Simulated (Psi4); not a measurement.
# MnCl2 (SMILES [Cl][Mn][Cl]): UMP2/def2-TZVP

What is the energy change on altering one bond length of MnCl2 at UMP2/def2-TZVP? 

Program for the calculation: Psi4 1.11.

2 further runs of the same task are left out: 1 that didn't finish, 1 set aside as unsound or not needed.

**1. The molecule**

MnCl2: 3 atoms, total charge 0, spin state sextet. As SMILES, `[Cl][Mn][Cl]`. Geometry: a GFN2-xTB relaxation, a rough one for these elements and not checked as a minimum.

Bond lengths: Mn1–Cl2 1.976 Å, Mn1–Cl3 1.975 Å. Angles: Cl2–Mn1–Cl3 179.4°.

**2. The energy at UMP2/def2-TZVP**

cl2mn.dat

```
memory 1600 MB

molecule molecule1 {
  0 6
  Mn    -0.006010    -0.003470    -0.000290
  Cl    -0.011780    -0.016540     1.975390
  Cl     0.017790     0.020000    -1.975100
  units angstrom
  symmetry c1
}

set reference uhf
set puream true
set e_convergence 1e-09
set d_convergence 1e-08
set scf_type pk
set num_frozen_docc 15
set mp2_type conv
set maxiter 200

E = energy("mp2/def2-TZVP")
print_variables()
```

On the command line:

```
$ psi4 -n 1 cl2mn.dat cl2mn.out
```

cl2mn.out (excerpt; [...] marks lines left out):

```text
[...]
  Running in c1 symmetry.
[...]
  Nuclear repulsion =  266.409103819903237
[...]
  Multiplicity = 6
[...]
  Nalpha       = 32
  Nbeta        = 27
[...]
    Number of basis functions: 119
[...]
   @UHF iter   1: -2068.09061195944105   -4.57471e-01   1.38229e-02 DIIS/ADIIS
[...]
   @UHF iter  14: -2068.97339767295580   -1.13687e-11   5.81552e-09 DIIS
[...]
   @S^2 Observed:                8.771253419E+00
[...]
    Orbital Energies [Eh]
    ---------------------
    Alpha Occupied:
       1A   -240.552862     2A   -104.799862     3A   -104.799808
       4A    -29.200573     5A    -24.904413     6A    -24.904413
       7A    -24.899948     8A    -10.533858     9A    -10.533789
      10A     -8.000007    11A     -8.000006    12A     -7.999939
      13A     -7.999939    14A     -7.999231    15A     -7.999161
      16A     -4.048838    17A     -2.765012    18A     -2.754812
      19A     -2.754812    20A     -1.092075    21A     -1.064027
      22A     -0.702225    23A     -0.702225    24A     -0.677398
      25A     -0.670740    26A     -0.670740    27A     -0.479984
      28A     -0.477051    29A     -0.477030    30A     -0.468865
      31A     -0.433725    32A     -0.433722
[...]
  @UHF Final Energy: -2068.97339767295580
   => Energetics <=
    Nuclear Repulsion Energy =            266.4091038199032369
    One-Electron Energy =               -3388.7996533199966507
    Two-Electron Energy =                1053.4171518271377863
    Total Energy =                      -2068.9733976729557980
  UHF NO Occupations:
  HONO-2 :   30  A 1.0000000
  HONO-1 :   31  A 1.0000000
[...]
 Multipole Moments:
 ------------------------------------------------------------------------------------
     Multipole            Electronic (a.u.)      Nuclear  (a.u.)        Total (a.u.)
 ------------------------------------------------------------------------------------
 L = 1.  Multiply by 2.5417464519 to convert [e a0] to [Debye]
 Dipole X            :          0.0374580           -0.0188124            0.0186456
 Dipole Y            :         -0.0021601            0.0007863           -0.0013738
 Dipole Z            :         -0.0000000           -0.0000000           -0.0000000
 Magnitude           :                                                    0.0186962
[...]
	SCS-MP2 Total Energy (a.u.)        : -2069.65474424709510
	SOS-MP2 Total Energy (a.u.)        : -2069.57257472829770
	SCSN-MP2 Total Energy (a.u.)       : -2069.40725273220642
[...]
	SOS-PI-MP2 Total Energy (a.u.)     : -2069.67243757085453
[...]
	MP2 Total Energy (a.u.)            : -2069.71922044213306
[...]
```

It took 21 s on 1 thread of Intel Xeon Platinum 8488C (Sapphire Rapids), shared host; peak memory 1 GiB.

**3. The distorted shape**

job.py

```python
import psi4

psi4.set_memory(1600000000)
psi4.set_num_threads(1)
psi4.core.set_output_file('run.log', False)

mol = psi4.geometry("""
0 6
Mn    -0.025050    -0.022246     1.579591
Cl    -0.030820    -0.035316     3.555271
Cl     0.017790     0.020000    -1.975100
symmetry c1
""")

options = {'reference': 'uhf', 'puream': True, 'e_convergence': 1e-09, 'd_convergence': 1e-08, 'scf_type': 'pk', 'num_frozen_docc': 15, 'mp2_type': 'conv', 'maxiter': 200}
psi4.set_options(options)

E, wfn = psi4.energy("mp2/def2-TZVP", return_wfn=True)
print(f'mp2/def2-TZVP energy: {E:.10f} Eh')
for k, v in sorted(psi4.core.scalar_variables().items()):
    print(f'{k:45s} {v:18.10f}')
```

On the command line:

```
$ python job.py
```

run.log (excerpt; [...] marks lines left out):

```text
[...]
  Running in c1 symmetry.
[...]
  Nuclear repulsion =  204.741649044258850
[...]
  Multiplicity = 6
[...]
  Nalpha       = 32
  Nbeta        = 27
[...]
    Number of basis functions: 119
[...]
   @UHF iter   1: -2065.52598151584198    1.30468e+00   2.65837e-02 ADIIS/DIIS
[...]
   @UHF iter  23: -2068.90400188405647   -4.54747e-13   2.76510e-09 DIIS
[...]
   @S^2 Observed:                8.889198829E+00
[...]
  @UHF Final Energy: -2068.90400188405647
   => Energetics <=
    Nuclear Repulsion Energy =            204.7416490442588497
    One-Electron Energy =               -3264.2504495544435485
    Two-Electron Energy =                 990.6047986261282858
    Total Energy =                      -2068.9040018840564699
  UHF NO Occupations:
  HONO-2 :   30  A 1.0000000
  HONO-1 :   31  A 1.0000000
[...]
 Multipole Moments:
 ------------------------------------------------------------------------------------
     Multipole            Electronic (a.u.)      Nuclear  (a.u.)        Total (a.u.)
 ------------------------------------------------------------------------------------
 L = 1.  Multiply by 2.5417464519 to convert [e a0] to [Debye]
 Dipole X            :          0.1057599           -0.0421992            0.0635606
 Dipole Y            :          4.2691047           -1.4271485            2.8419562
 Dipole Z            :          0.0000000           -0.0000000            0.0000000
 Magnitude           :                                                    2.8426669
[...]
	SCS-MP2 Total Energy (a.u.)        : -2069.56730167147498
	SOS-MP2 Total Energy (a.u.)        : -2069.48905614719979
	SCSN-MP2 Total Energy (a.u.)       : -2069.31713825222960
[...]
	SOS-PI-MP2 Total Energy (a.u.)     : -2069.58656519105671
[...]
	MP2 Total Energy (a.u.)            : -2069.62628367616799
[...]
```

Standard output:

```text
mp2/def2-TZVP energy: -2069.6262836762 Eh
CURRENT CORRELATION ENERGY                         -0.7222817921
CURRENT ENERGY                                  -2069.6262836762
CURRENT REFERENCE ENERGY                        -2068.9040018841
DD SOLVATION ENERGY                                 0.0000000000
HF KINETIC ENERGY                                2069.1313101785
HF POTENTIAL ENERGY                             -4138.0353120625
HF TOTAL ENERGY                                 -2068.9040018841
HF VIRIAL RATIO                                     1.9998901431
MP2 CORRELATION ENERGY                             -0.7222817921
MP2 DOUBLES ENERGY                                 -0.7222817921
MP2 OPPOSITE-SPIN CORRELATION ENERGY               -0.4875452193
MP2 SAME-SPIN CORRELATION ENERGY                   -0.2347365728
MP2 SINGLES ENERGY                                  0.0000000000
MP2 TOTAL ENERGY                                -2069.6262836762
NUCLEAR REPULSION ENERGY                          204.7416490443
ONE-ELECTRON ENERGY                             -3264.2504495544
PCM POLARIZATION ENERGY                             0.0000000000
PE ENERGY                                           0.0000000000
SCF ITERATION ENERGY                            -2068.9040018841
SCF ITERATIONS                                     23.0000000000
SCF TOTAL ENERGY                                -2068.9040018841
SCS(N)-MP2 CORRELATION ENERGY                      -0.4131363682
SCS(N)-MP2 TOTAL ENERGY                         -2069.3171382522
SCS-MP2 CORRELATION ENERGY                         -0.6632997874
SCS-MP2 TOTAL ENERGY                            -2069.5673016715
SCS-MP2-VDW CORRELATION ENERGY                     -0.7414261671
SCS-MP2-VDW TOTAL ENERGY                        -2069.6454280512
SOS-MP2 CORRELATION ENERGY                         -0.5850542631
SOS-MP2 TOTAL ENERGY                            -2069.4890561472
SOS-PI-MP2 CORRELATION ENERGY                      -0.6825633070
SOS-PI-MP2 TOTAL ENERGY                         -2069.5865651911
TWO-ELECTRON ENERGY                               990.6047986261
```

Wall time 17 s (1 thread of Intel Xeon Platinum 8488C (Sapphire Rapids), shared host); peak memory 1 GiB.

**4. Results**

At UMP2/def2-TZVP, 15 core orbitals frozen:

| quantity | value |
| --- | --- |
| first shape: total energy | -2069.71922 Eh |
| first shape: HOMO energy (Hartree–Fock orbitals) (highest over α and β) | -11.80 eV |
| first shape: LUMO energy (Hartree–Fock orbitals) (lowest over α and β) | 0.69 eV |
| first shape: correlation energy (15 core orbitals frozen) | -745.8 mEh |
| first shape: ⟨S²⟩ of the reference determinant | 8.771 |
| distorted shape: total energy | -2069.62628 Eh |
| distorted shape: HOMO energy (Hartree–Fock orbitals) (highest over α and β) | -8.79 eV |
| distorted shape: LUMO energy (Hartree–Fock orbitals) (lowest over α and β) | -1.22 eV |
| distorted shape: correlation energy (15 core orbitals frozen) | -722.3 mEh |
| distorted shape: ⟨S²⟩ of the reference determinant | 8.889 |
| energy change with the Mn1–Cl3 bond stretched from 1.975 to 3.555 Å | 2.529 eV |

What this shows: With the Mn1–Cl3 bond stretched from 1.975 to 3.555 Å the energy rises by 2.53 eV (58 kcal/mol). The first shape isn't relaxed at this level, so the change isn't measured from a minimum. ⟨S²⟩ (distorted shape) is 8.89 where a pure sextet has 8.75: the reference is spin-contaminated.
